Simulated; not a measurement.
# Y2F: a trial structure relaxed, part 2 of 4

Where does Y2F go from the start given, ThAs2 type (P4/nmm, No. 129)?

DFT PBE, scalar-relativistic, plane waves, PAW. Earlier steps stand in the parts before.

## 3. Rough relaxation on the coarse mesh (candidate A)

input.yaml

```yaml
crystal:
  lattice:
    - [3.9223010451, 0.0, 0.0]
    - [0.0, 3.9223010451, 0.0]
    - [0.0, 0.0, 8.2314565496]
  atoms:
    - { symbol: "Y", position: [0.0, 0.0, 0.0] }
    - { symbol: "Y", position: [0.5, 0.5, 0.0] }
    - { symbol: "Y", position: [0.5, 0.0, 0.64] }
    - { symbol: "Y", position: [0.0, 0.5, 0.36] }
    - { symbol: F, position: [0.5, 0.0, 0.28] }
    - { symbol: F, position: [0.0, 0.5, 0.72] }
basis:
  ecutwfc: 420
kpoints:
  mp_grid: { grid: [4, 4, 2] }
hamiltonian:
  xc: pbe
scf:
  occupations: { method: gaussian, width: 0.1 }
  lower_state_search: "off"
output:
  forces: true
  stress: true
  eigenvalues: true
relax:
  adjacent_minimum: "off"
  f_tol: 0.04
  max_steps: 70
  cell: { stress_tol: 0.4 }
```

Run with:

```bash
$ dft run input.yaml --threads 1 --pin off --max-ram 2560MiB --backend cpu --events-out ev --progress --plain --runs-dir out
```

Output:

```text
Warning: RAYON_NUM_THREADS=1 ignored (pool sized by the plan → 1); use --threads N
Engine: dft, aarch64-unknown-linux-gnu
Pseudopotentials: kind: paw
Pseudopotential: Y, paw, valence charge 11, recommended cutoff 420 eV (normal), Y.paw
Pseudopotential: F, paw, valence charge 7, recommended cutoff 420 eV (normal), F.paw
Functional definition: PBE
  parameter kappa = 0.804
  parameter beta = 0.06672455060314922
  exchange = pbe_x(kappa = kappa, mu = beta*pi^2/3)
  correlation = pbe_c(beta = beta)
Crystal: 6 atoms, lattice volume = 126.636 Å³
Basis set: ecut = 420 eV, 2483 PW (Γ), exchange–correlation on 54×54×120 points (8 copies of the dense FFT grid, shifted against one another)
Bands: 35, of which v1, the nominal top of the filled ones, is band 29 counted from 1 (28 counted from 0)
Symmetry: 16 space group operations
Space group: P4/nmm (ITA 129), of the structure as read, at distance tolerance 5.0e-5 Å
k-points: 12 of 32
Non-local potential: Y, projectors of the file, l = 0: 3, l = 1: 2, l = 2: 2, l = 3: 1
Non-local potential: F, projectors of the file, l = 0: 2, l = 1: 2, l = 2: 1
PAW form: soft (Blöchl's): semilocal exchange-correlation on the pseudo side does not see the compensation charge
PAW one-centre angular grid: Y, 590 points (default); XC on 64 Gauss nodes
PAW one-centre angular grid: F, 110 points (default); XC on 64 Gauss nodes
Initial density: superposition of atomic densities (neutral atoms: chi_scale 0, normalization atom), corrected by the library's trained network
Initial wavefunctions: pseudopotential atomic-orbital guess
Functional: x = pbe(κ = 0.804, μ = 0.2195149727645171), c = pbe(β = 0.06672455060314922)
SCF iter   1: F=—  HF=-17010.188126 eV  |F-HF|=—  |Δ(HF+E_count)|=         —  Δρ=1.22e-2  dr2=1.85e0  ethr=1.77e-3  ⟨swp⟩=5.2  Hψ=1701  notcnv=0
preconditioner: auto → Kerker (q_TF=auto, 2.395 Å⁻¹)  [metal: Δε(μ)=0.021 eV  Ē_g=5.054 eV  σ=0.100 eV  W_gap=0.12  n_scr=38 (ndim 8)  ℏωp=15.5 eV  f_vac=0.000  D(μ)=9.09/eV (n_scr^D=100)]
SCF iter   2: F=—  HF=-17010.070687 eV  |F-HF|=—  |Δ(HF+E_count)|=   1.17e-1  Δρ=6.96e-3  dr2=2.69e-1  ethr=1.77e-3  ⟨swp⟩=1.3  Hψ=523  notcnv=0  defer=1
SCF iter   3: F=—  HF=-17010.047043 eV  |F-HF|=—  |Δ(HF+E_count)|=   2.36e-2  Δρ=2.96e-3  dr2=2.05e-2  ethr=4.64e-4  ⟨swp⟩=1.7  Hψ=425  notcnv=0  defer=4
SCF iter   4: F=—  HF=-17010.045539 eV  |F-HF|=—  |Δ(HF+E_count)|=   1.50e-3  Δρ=2.52e-3  dr2=5.10e-3  ethr=3.53e-5  ⟨swp⟩=2.0  Hψ=579  notcnv=0  defer=4
SCF iter   5: F=—  HF=-17010.044497 eV  |F-HF|=—  |Δ(HF+E_count)|=   1.04e-3  Δρ=4.59e-4  dr2=2.20e-4  ethr=8.80e-6  ⟨swp⟩=2.0  Hψ=673  notcnv=0  defer=4
SCF iter   6: F=—  HF=-17010.044541 eV  |F-HF|=—  |Δ(HF+E_count)|=   4.43e-5  Δρ=1.42e-4  dr2=2.68e-5  ethr=3.80e-7  ⟨swp⟩=3.0  Hψ=820  notcnv=0  defer=5
SCF iter   7: F=—  HF=-17010.044532 eV  |F-HF|=—  |Δ(HF+E_count)|=   8.82e-6  Δρ=3.41e-5  dr2=3.34e-6  ethr=4.62e-8  ⟨swp⟩=2.0  Hψ=545  notcnv=0  defer=6
SCF iter   8: F=-17010.044532 eV  HF=-17010.044532 eV  |F-HF|=4.69e-8  |Δ(HF+E_count)|=   1.86e-7  Δρ=6.29e-6  dr2=8.58e-8  ethr=1.72e-10  ⟨swp⟩=6.9  Hψ=1771  notcnv=0
SCF 1 converged in 8 iterations: F = -17010.044532 eV  dr2 = 8.58e-8
relax step   1: F+E_penalty+E_count = -17010.04453201 eV  Δ(F+E_penalty+E_count) = +0.000e0 eV  max|allowed force component| = 7.636e-1 eV/Å  Δτ_max = 0.0000 Å  P = +5.267 GPa  Ω = 126.636 Å³  (8 SCF iters, dr2 threshold 1.00e-7 eV, accepted)
Crystal: 6 atoms, lattice volume = 138.907 Å³
Basis set: ecut = 420 eV, 2731 PW (Γ), exchange–correlation on 54×54×120 points (8 copies of the dense FFT grid, shifted against one another)
Initial density: handed on by an earlier stage of this run
Initial wavefunctions: those handed on with the density
SCF iter   1: F=—  HF=-17013.888849 eV  |F-HF|=—  |Δ(HF+E_count)|=         —  Δρ=5.49e-2  dr2=4.31e1  ethr=3.10e-3  ⟨swp⟩=7.3  Hψ=1712  notcnv=0
preconditioner: auto → Kerker (q_TF=auto, 2.359 Å⁻¹)  [metal: Δε(μ)=0.051 eV  Ē_g=5.263 eV  σ=0.100 eV  W_gap=0.28  n_scr=38 (ndim 8)  ℏωp=14.8 eV  f_vac=0.000  D(μ)=6.83/eV (n_scr^D=54)]
SCF iter   2: F=—  HF=-17010.960008 eV  |F-HF|=—  |Δ(HF+E_count)|=    2.93e0  Δρ=2.12e-2  dr2=5.31e0  ethr=3.10e-3  ⟨swp⟩=3.2  Hψ=744  notcnv=0  defer=2
SCF iter   3: F=—  HF=-17010.532531 eV  |F-HF|=—  |Δ(HF+E_count)|=   4.27e-1  Δρ=1.20e-2  dr2=3.81e-1  ethr=3.10e-3  ⟨swp⟩=2.8  Hψ=618  notcnv=0  defer=5
SCF iter   4: F=—  HF=-17010.458019 eV  |F-HF|=—  |Δ(HF+E_count)|=   7.45e-2  Δρ=6.74e-3  dr2=1.62e-1  ethr=6.57e-4  ⟨swp⟩=2.0  Hψ=605  notcnv=0  defer=5
SCF iter   5: F=—  HF=-17010.435590 eV  |F-HF|=—  |Δ(HF+E_count)|=   2.24e-2  Δρ=3.08e-3  dr2=2.35e-2  ethr=2.78e-4  ⟨swp⟩=2.0  Hψ=698  notcnv=0  defer=5
SCF iter   6: F=—  HF=-17010.434045 eV  |F-HF|=—  |Δ(HF+E_count)|=   1.55e-3  Δρ=1.18e-3  dr2=3.38e-3  ethr=4.05e-5  ⟨swp⟩=2.0  Hψ=489  notcnv=0  defer=5
SCF iter   7: F=—  HF=-17010.434072 eV  |F-HF|=—  |Δ(HF+E_count)|=   2.75e-5  Δρ=2.65e-4  dr2=1.54e-4  ethr=5.82e-6  ⟨swp⟩=1.1  Hψ=416  notcnv=0  defer=5
SCF iter   8: F=—  HF=-17010.434072 eV  |F-HF|=—  |Δ(HF+E_count)|=   8.26e-8  Δρ=5.31e-5  dr2=9.10e-6  ethr=2.66e-7  ⟨swp⟩=2.2  Hψ=580  notcnv=0  defer=5
SCF iter   9: F=—  HF=-17010.434073 eV  |F-HF|=—  |Δ(HF+E_count)|=   1.16e-6  Δρ=2.04e-5  dr2=1.17e-6  ethr=1.57e-8  ⟨swp⟩=1.8  Hψ=651  notcnv=0  defer=5
SCF iter  10: F=-17010.434073 eV  HF=-17010.434073 eV  |F-HF|=3.58e-9  |Δ(HF+E_count)|=   9.79e-8  Δρ=2.71e-6  dr2=1.40e-8  ethr=1.03e-9  ⟨swp⟩=8.9  Hψ=1636  notcnv=0
SCF 2 converged in 10 iterations: F = -17010.434073 eV  dr2 = 1.40e-8
relax step   2: F+E_penalty+E_count = -17010.43407323 eV  Δ(F+E_penalty+E_count) = -3.895e-1 eV  max|allowed force component| = 5.063e-1 eV/Å  Δτ_max = 0.1983 Å  P = +0.679 GPa  Ω = 138.907 Å³  energy of the carried Pulay correction = -1.497e-2 eV  (10 SCF iters, dr2 threshold 6.00e-7 eV, accepted)
Crystal: 6 atoms, lattice volume = 144.535 Å³
Basis set: ecut = 420 eV, 2811 PW (Γ), exchange–correlation on 54×54×120 points (8 copies of the dense FFT grid, shifted against one another)
SCF iter   1: F=—  HF=-17011.058503 eV  |F-HF|=—  |Δ(HF+E_count)|=         —  Δρ=2.28e-2  dr2=3.66e0  ethr=3.10e-3  ⟨swp⟩=7.8  Hψ=1862  notcnv=0
preconditioner: auto → Kerker (q_TF=auto, 2.343 Å⁻¹)  [metal: Δε(μ)=0.067 eV  Ē_g=4.777 eV  σ=0.100 eV  W_gap=0.33  n_scr=36 (ndim 8)  ℏωp=14.5 eV  f_vac=0.000  D(μ)=8.66/eV (n_scr^D=76)]
SCF iter   2: F=—  HF=-17010.755710 eV  |F-HF|=—  |Δ(HF+E_count)|=   3.03e-1  Δρ=8.42e-3  dr2=9.62e-2  ethr=3.10e-3  ⟨swp⟩=2.0  Hψ=554  notcnv=0  defer=4
SCF iter   3: F=—  HF=-17010.735007 eV  |F-HF|=—  |Δ(HF+E_count)|=   2.07e-2  Δρ=3.84e-3  dr2=4.07e-2  ethr=1.66e-4  ⟨swp⟩=2.0  Hψ=484  notcnv=0  defer=8
SCF iter   4: F=—  HF=-17010.725233 eV  |F-HF|=—  |Δ(HF+E_count)|=   9.77e-3  Δρ=3.31e-3  dr2=1.07e-2  ethr=7.02e-5  ⟨swp⟩=2.0  Hψ=523  notcnv=0  defer=7
SCF iter   5: F=—  HF=-17010.722700 eV  |F-HF|=—  |Δ(HF+E_count)|=   2.53e-3  Δρ=7.49e-4  dr2=8.46e-4  ethr=1.85e-5  ⟨swp⟩=2.0  Hψ=656  notcnv=0  defer=7
SCF iter   6: F=—  HF=-17010.722692 eV  |F-HF|=—  |Δ(HF+E_count)|=   8.82e-6  Δρ=1.66e-4  dr2=4.06e-5  ethr=1.46e-6  ⟨swp⟩=2.2  Hψ=570  notcnv=0  defer=7
SCF iter   7: F=—  HF=-17010.722694 eV  |F-HF|=—  |Δ(HF+E_count)|=   2.45e-6  Δρ=4.30e-5  dr2=2.10e-6  ethr=6.99e-8  ⟨swp⟩=2.1  Hψ=546  notcnv=0  defer=7
SCF iter   8: F=-17010.722694 eV  HF=-17010.722694 eV  |F-HF|=3.15e-7  |Δ(HF+E_count)|=   1.23e-7  Δρ=7.82e-6  dr2=3.89e-7  ethr=1.03e-9  ⟨swp⟩=8.8  Hψ=1861  notcnv=0
the search or the solves at the SCF's close seem to have found levels that the self-consistency loop had missed (the run counts 1). By its estimate they hold under 1e-12 electrons; where the run keeps them, the occupations were computed again with them
SCF 3 converged in 8 iterations: F = -17010.722694 eV  dr2 = 3.89e-7
relax step   3: F+E_penalty+E_count = -17010.72269378 eV  Δ(F+E_penalty+E_count) = -2.886e-1 eV  max|allowed force component| = 3.493e-1 eV/Å  Δτ_max = 0.0512 Å  P = -1.470 GPa  Ω = 144.535 Å³  energy of the carried Pulay correction = -2.139e-2 eV  (8 SCF iters, dr2 threshold 6.00e-7 eV, accepted)
[... from here on, the SCF cycles and remarks between the steps are left out ...]
relax step   4: F+E_penalty+E_count = -17011.01717256 eV  Δ(F+E_penalty+E_count) = -2.945e-1 eV  max|allowed force component| = 3.777e-1 eV/Å  Δτ_max = 0.1268 Å  P = -1.013 GPa  Ω = 141.806 Å³  energy of the carried Pulay correction = -1.831e-2 eV  (8 SCF iters, dr2 threshold 6.00e-7 eV, accepted)
relax step   5: F+E_penalty+E_count = -17011.28727219 eV  Δ(F+E_penalty+E_count) = -2.701e-1 eV  max|allowed force component| = 4.664e-1 eV/Å  Δτ_max = 0.1604 Å  P = -0.161 GPa  Ω = 138.148 Å³  energy of the carried Pulay correction = -1.409e-2 eV  (8 SCF iters, dr2 threshold 6.00e-7 eV, accepted)
relax step   6: F+E_penalty+E_count = -17011.46872452 eV  Δ(F+E_penalty+E_count) = -1.815e-1 eV  max|allowed force component| = 7.603e-1 eV/Å  Δτ_max = 0.1810 Å  P = +0.922 GPa  Ω = 135.817 Å³  energy of the carried Pulay correction = -1.133e-2 eV  (8 SCF iters, dr2 threshold 6.00e-7 eV, accepted)
relax step   7: F+E_penalty+E_count = -17011.84466888 eV  Δ(F+E_penalty+E_count) = -3.759e-1 eV  max|allowed force component| = 1.252e0 eV/Å  Δτ_max = 0.1917 Å  P = +1.511 GPa  Ω = 135.131 Å³  energy of the carried Pulay correction = -1.051e-2 eV  (8 SCF iters, dr2 threshold 6.00e-7 eV, accepted)
relax step   8: F+E_penalty+E_count = -17012.19099656 eV  Δ(F+E_penalty+E_count) = -3.463e-1 eV  max|allowed force component| = 9.817e-1 eV/Å  Δτ_max = 0.1948 Å  P = +1.793 GPa  Ω = 136.024 Å³  energy of the carried Pulay correction = -1.158e-2 eV  (8 SCF iters, dr2 threshold 6.00e-7 eV, accepted)
relax step   9: F+E_penalty+E_count = -17012.63584881 eV  Δ(F+E_penalty+E_count) = -4.449e-1 eV  max|allowed force component| = 1.453e0 eV/Å  Δτ_max = 0.1964 Å  P = -0.762 GPa  Ω = 139.754 Å³  energy of the carried Pulay correction = -1.596e-2 eV  (9 SCF iters, dr2 threshold 6.00e-7 eV, accepted)
relax step  10: F+E_penalty+E_count = -17013.16992907 eV  Δ(F+E_penalty+E_count) = -5.341e-1 eV  max|allowed force component| = 1.513e0 eV/Å  Δτ_max = 0.1948 Å  P = -1.804 GPa  Ω = 139.361 Å³  energy of the carried Pulay correction = -1.550e-2 eV  (8 SCF iters, dr2 threshold 6.00e-7 eV, accepted)
relax step  11: F+E_penalty+E_count = -17013.63462073 eV  Δ(F+E_penalty+E_count) = -4.647e-1 eV  max|allowed force component| = 1.148e0 eV/Å  Δτ_max = 0.1949 Å  P = -1.551 GPa  Ω = 136.906 Å³  energy of the carried Pulay correction = -1.263e-2 eV  (8 SCF iters, dr2 threshold 6.00e-7 eV, accepted)
relax step  12: F+E_penalty+E_count = -17014.00037132 eV  Δ(F+E_penalty+E_count) = -3.658e-1 eV  max|allowed force component| = 7.888e-1 eV/Å  Δτ_max = 0.1962 Å  P = -0.786 GPa  Ω = 134.130 Å³  energy of the carried Pulay correction = -9.311e-3 eV  (7 SCF iters, dr2 threshold 6.00e-7 eV, accepted)
relax step  13: F+E_penalty+E_count = -17014.19330032 eV  Δ(F+E_penalty+E_count) = -1.929e-1 eV  max|allowed force component| = 3.787e-1 eV/Å  Δτ_max = 0.1991 Å  P = +0.814 GPa  Ω = 131.220 Å³  energy of the carried Pulay correction = -5.760e-3 eV  (8 SCF iters, dr2 threshold 6.00e-7 eV, accepted)
relax step  14: F+E_penalty+E_count = -17014.07052974 eV  Δ(F+E_penalty+E_count) = +1.228e-1 eV  max|allowed force component| = 5.856e-1 eV/Å  Δτ_max = 0.1986 Å  P = -1.306 GPa  Ω = 137.668 Å³  energy of the carried Pulay correction = -1.353e-2 eV  (7 SCF iters, dr2 threshold 6.00e-7 eV, rejected (line search))
relax step  15: F+E_penalty+E_count = -17014.22626167 eV  Δ(F+E_penalty+E_count) = -3.296e-2 eV  max|allowed force component| = 1.387e-1 eV/Å  Δτ_max = 0.0968 Å  P = -0.103 GPa  Ω = 132.655 Å³  energy of the carried Pulay correction = -7.521e-3 eV  (9 SCF iters, accepted)
relax step  16: F+E_penalty+E_count = -17014.23466285 eV  Δ(F+E_penalty+E_count) = -8.401e-3 eV  max|allowed force component| = 6.108e-2 eV/Å  Δτ_max = 0.0729 Å  P = -0.507 GPa  Ω = 132.777 Å³  energy of the carried Pulay correction = -7.670e-3 eV  (7 SCF iters, dr2 threshold 6.00e-7 eV, accepted)
relax step  17: F+E_penalty+E_count = -17014.23776879 eV  Δ(F+E_penalty+E_count) = -3.106e-3 eV  max|allowed force component| = 4.491e-3 eV/Å  Δτ_max = 0.0140 Å  P = -0.028 GPa  Ω = 132.116 Å³  energy of the carried Pulay correction = -6.862e-3 eV  (5 SCF iters, dr2 threshold 6.00e-7 eV, accepted)
relax step  18: F+E_penalty+E_count = -17014.61915846 eV  Δ(F+E_penalty+E_count) = -3.814e-1 eV  max|allowed force component| = 1.181e-2 eV/Å  Δτ_max = 0.0000 Å  P = +3.051 GPa  Ω = 132.116 Å³  stress off target by 4.51e0 GPa  SCF on the basis re-selected at this cell (its energy is not comparable with the rows above)  (7 SCF iters)
relax step  19: F+E_penalty+E_count = -17014.71940295 eV  Δ(F+E_penalty+E_count) = -1.002e-1 eV  max|allowed force component| = 7.629e-2 eV/Å  Δτ_max = 0.0248 Å  P = +0.487 GPa  Ω = 136.679 Å³  energy of the carried Pulay correction = -5.672e-3 eV  (7 SCF iters, dr2 threshold 6.00e-7 eV, accepted)
relax step  20: F+E_penalty+E_count = -17014.72937155 eV  Δ(F+E_penalty+E_count) = -9.969e-3 eV  max|allowed force component| = 3.069e-2 eV/Å  Δτ_max = 0.0469 Å  P = -0.142 GPa  Ω = 137.530 Å³  energy of the carried Pulay correction = -6.856e-3 eV  (7 SCF iters, dr2 threshold 6.00e-7 eV, accepted)
Basis set: ecut = 420 eV, 2679 PW (Γ), exchange–correlation on 72×72×80 points (8 copies of the dense FFT grid, shifted against one another)
iter 1 solved again at ethr=7.74e-8 eV; its pass at ethr=3.10e-3 eV (dr2=4.49e-5 eV) is discarded
SCF iter   1: F=—  HF=-17014.740236 eV  |F-HF|=—  |Δ(HF+E_count)|=         —  Δρ=4.17e-4  dr2=3.46e-5  ethr=7.74e-8  ⟨swp⟩=3.3  Hψ=2757  notcnv=0
preconditioner: auto → Kerker (q_TF=auto, 2.363 Å⁻¹)  [metal: Δε(μ)=0.095 eV  Ē_g=6.262 eV  σ=0.100 eV  W_gap=0.45  n_scr=28 (ndim 8)  ℏωp=14.9 eV  f_vac=0.000  D(μ)=4.84/eV (n_scr^D=36)]
SCF iter   2: F=—  HF=-17014.740325 eV  |F-HF|=—  |Δ(HF+E_count)|=   8.87e-5  Δρ=1.88e-4  dr2=8.75e-6  ethr=5.97e-8  ⟨swp⟩=2.0  Hψ=689  notcnv=0
SCF iter   3: F=—  HF=-17014.740355 eV  |F-HF|=—  |Δ(HF+E_count)|=   2.97e-5  Δρ=8.24e-5  dr2=1.26e-6  ethr=1.51e-8  ⟨swp⟩=2.0  Hψ=472  notcnv=0
SCF iter   4: F=—  HF=-17014.740358 eV  |F-HF|=—  |Δ(HF+E_count)|=   3.03e-6  Δρ=3.27e-6  dr2=8.80e-9  ethr=2.18e-9  ⟨swp⟩=2.0  Hψ=681  notcnv=0
SCF iter   5: F=-17014.740358 eV  HF=-17014.740358 eV  |F-HF|=1.75e-10  |Δ(HF+E_count)|=   6.17e-9  Δρ=6.46e-7  dr2=8.35e-10  ethr=6.62e-12  ⟨swp⟩=5.0  Hψ=1415  notcnv=0
SCF 21 converged in 5 iterations: F = -17014.740358 eV  dr2 = 8.35e-10
relax step  21: F+E_penalty+E_count = -17014.74035754 eV  Δ(F+E_penalty+E_count) = -1.099e-2 eV  max|allowed force component| = 3.034e-2 eV/Å  Δτ_max = 0.0000 Å  P = -0.073 GPa  Ω = 137.530 Å³  stress off target by 2.90e-1 GPa  SCF on the basis re-selected at this cell (its energy is not comparable with the rows above)  (5 SCF iters)
basis re-selected at this cell: Δ(F+E_penalty+E_count) = -1.099e-2 eV, ΔP = +0.069 GPa vs the last step (what re-selecting the basis moved, of the pressure what is left beyond the Pulay correction that the steps carried, after the strain that the cell walked since its last selection, with what the two solves' SCF thresholds leave and, on support functions, any second-order correction that the steps lacked; it is no measure of the basis error at this ecutwfc). The dense FFT grid was sized anew with the basis: this SCF ran on 36×36×40 points, the steps before it on 32×32×45, so part of this shift can come from that change (see relax.cell in the input reference). This SCF's stress stands 2.90e-1 GPa from its target on what of the cell is left free (relax.cell.stress_tol is 4.00e-1 GPa) and its largest allowed force component is 3.03e-2 eV/Å (relax.f_tol is 4.00e-2 eV/Å): within both
SCF converged after 5 iterations
Free energy (F): -17014.740358 eV
Harris-Foulkes:  -17014.740358 eV  (|F-HF|=1.75e-10)
Internal energy: -17014.716156 eV  (E = F + TS)
E sigma→0 (E₀):  -17014.728257 eV
Entropy (-TS):   -0.024202 eV (-4.034 meV/atom)
Fermi energy:    10.397042 eV
--- Per-component energies (eV) ---
  E_band       = -516.999003
  E_kinetic    = 1635.855438
  E_local      = -3860.592756  (includes V_loc(G=0)·N_el)
  E_nonlocal   = 347.137133
  E_hartree    = 1353.495924
  E_xc         = -853.237894
  E_vxc        = -1001.422285  (∫ρ·V_xc dr)
  E_paw        = -11702.461244  (= ΣΔE_a)
  E_vpaw       = -344.973203  (= ΣTr[D̂ρ^β])
  E_aug_tail   = 0.004147  (compensation charges beyond the density's cutoff)
  E_ewald      = -3934.916904
  E_smearing   = -0.024202  (= −TS)
  E_closure    = -0.000000  (closes the sum)
  Σ components = -17014.740358   (vs F -17014.740358, Δ=0.00e0)
--- Forces (eV/Å), atoms counted from 1 ---
  atom   1  Y      0.00000000     0.00000000     0.00000000
  atom   2  Y     -0.00000000    -0.00000000    -0.00000000
  atom   3  Y      0.00000000     0.00000000     0.02564435
  atom   4  Y     -0.00000000    -0.00000000    -0.02564435
  atom   5  F     -0.00000000    -0.00000000    -0.03034227
  atom   6  F      0.00000000     0.00000000     0.03034227
  max |Σ_I F_I| component: 2.08e-17 eV/Å
--- Stress (GPa, compression-positive) ---
        0.035506      -0.000000       0.000000
       -0.000000       0.035506       0.000000
        0.000000       0.000000      -0.290147
  P = ⅓ Tr σ = -0.0730 GPa (-0.730 kbar)
--- Band table (eV; the first three rows and the last of 12) ---
  k-point 0: bands = ["-33.0167", "-32.9183", "-32.4505", "-32.3773", "-16.5837", "-16.5396", "-13.3958", "-13.3958", "-12.9185", "-12.9185", "-12.8783", "-12.7471", "-12.5971", "-12.5971", "-12.3643", "-12.3272", "-12.2196", "-12.2196", "2.0898", "2.0898", "2.0925", "2.1059", "2.1059", "2.1546", "6.4301", "8.8594", "9.0984", "9.5925", "9.5925", "10.4803", "10.7879", "10.8813", "12.4616", "12.4616", "12.6228"]
  k-point 1: bands = ["-33.0159", "-32.9183", "-32.4516", "-32.3769", "-16.5887", "-16.5509", "-13.3893", "-13.3893", "-12.9173", "-12.9173", "-12.8348", "-12.7479", "-12.6046", "-12.6046", "-12.3922", "-12.3050", "-12.2216", "-12.2216", "1.9063", "2.0404", "2.0773", "2.0773", "2.1127", "2.1127", "7.4138", "8.7792", "9.3153", "9.4050", "10.4842", "10.5576", "10.5576", "11.2418", "11.2418", "11.9616", "12.2357"]
  k-point 2: bands = ["-33.0013", "-32.9317", "-32.4398", "-32.3881", "-16.6834", "-16.6459", "-13.3280", "-13.1710", "-12.9905", "-12.8319", "-12.8152", "-12.7650", "-12.5500", "-12.5436", "-12.3580", "-12.3407", "-12.2767", "-12.2682", "1.6973", "1.7390", "2.0633", "2.0681", "2.1121", "2.1797", "6.9930", "9.0183", "9.4716", "9.6727", "10.1009", "10.4983", "11.0511", "11.2978", "11.6569", "11.9676", "12.7507"]
  k-point 11: bands = ["-32.9631", "-32.9631", "-32.4138", "-32.4138", "-16.9623", "-16.9623", "-12.8827", "-12.8827", "-12.8234", "-12.8234", "-12.7670", "-12.7670", "-12.5880", "-12.5880", "-12.3200", "-12.3200", "-12.1844", "-12.1844", "1.1294", "1.1294", "1.5217", "1.5217", "1.9270", "1.9270", "9.1209", "9.1209", "9.2700", "9.2700", "10.8816", "10.8816", "11.8343", "11.8343", "11.9646", "11.9646", "12.6557"]
--- Relaxed structure (19 steps of the walk, 18 accepted, 2 SCFs on fresh bases) ---
  F+E_penalty+E_count = -17014.74035754 eV   max|allowed force component| = 3.034e-2 eV/Å   (the final SCF, on the basis selected at the relaxed cell)
  cell:  # Å, volume = 137.5300 Å³
    - [4.812465712960712, -5.170961095838733e-34, -1.0533098869640807e-34]
    - [1.5982970659865177e-34, 4.812465712960712, 7.826954749610447e-34]
    - [9.825272886519284e-34, 1.642587787023399e-33, 5.938298292342279]
  atoms:
    - { symbol: Y, position: [7.196296027735471e-36, 6.687595955929565e-35, -2.897718970021191e-19] }
    - { symbol: Y, position: [0.49999999999999994, 0.49999999999999994, -2.897718970021189e-19] }
    - { symbol: Y, position: [0.49999999999999994, -3.9000320584292877e-35, 0.4691052232611551] }
    - { symbol: Y, position: [-6.839786973888017e-33, 0.49999999999999994, 0.5308947767388444] }
    - { symbol: F, position: [0.49999999999999994, -1.675095736571268e-35, 0.061510021193573246] }
    - { symbol: F, position: [7.225023365137338e-33, 0.49999999999999994, 0.9384899788064267] }
```

Wall time 69 s (1 thread of Arm Neoverse V2, shared host); peak memory 0.34 GiB.

The steps of the relaxation:

| step | E - E(step 1) (eV/cell) | largest force component (eV/Å) | pressure (GPa) | volume (Å³) |
| --- | --- | --- | --- | --- |
| 1 | 0.0000 | 0.7636 | 5.27 | 126.64 |
| 2 | -0.3895 | 0.5063 | 0.68 | 138.91 |
| 3 | -0.6782 | 0.3493 | -1.47 | 144.54 |
| 4 | -0.9726 | 0.3777 | -1.01 | 141.81 |
| 5 | -1.2427 | 0.4664 | -0.16 | 138.15 |
| 6 | -1.4242 | 0.7603 | 0.92 | 135.82 |
| 7 | -1.8001 | 1.2523 | 1.51 | 135.13 |
| 8 | -2.1465 | 0.9818 | 1.79 | 136.02 |
| 9 | -2.5913 | 1.4527 | -0.76 | 139.75 |
| 10 | -3.1254 | 1.5128 | -1.80 | 139.36 |
| 11 | -3.5901 | 1.1484 | -1.55 | 136.91 |
| 12 | -3.9558 | 0.7888 | -0.79 | 134.13 |
| 13 | -4.1488 | 0.3787 | 0.81 | 131.22 |
| 14 | -4.0260 | 0.5856 | -1.31 | 137.67 |
| 15 | -4.1817 | 0.1387 | -0.10 | 132.66 |
| 16 | -4.1901 | 0.0611 | -0.51 | 132.78 |
| 17 | -4.1932 | 0.0045 | -0.03 | 132.12 |
| 18 | -4.5746 | 0.0118 | 3.05 | 132.12 |
| 19 | -4.6749 | 0.0763 | 0.49 | 136.68 |
| 20 | -4.6848 | 0.0307 | -0.14 | 137.53 |
| 21 | -4.6958 | 0.0303 | -0.07 | 137.53 |

Step 1 is the start. Steps 18, 21 each repeat the geometry before them on a plane-wave basis chosen anew, so the energy can jump there without any move. Step 14 was tried and not accepted.

|  | before | after | change |
| --- | --- | --- | --- |
| a (Å) | 3.922 | 4.812 | +22.7 % |
| b (Å) | 3.922 | 4.812 | +22.7 % |
| c (Å) | 8.231 | 5.938 | -27.9 % |
| volume (Å³/atom) | 21.11 | 22.92 | +8.6 % |
| shortest distance (Å) | 2.773 | 2.420 | -12.7 % |
| space group (0.01 Å) | P4/nmm | P4/nmm | same |

The run keeps the 16 symmetry operations of the start, so it could not have lowered the symmetry.

(Continued in part 3 of 4.)
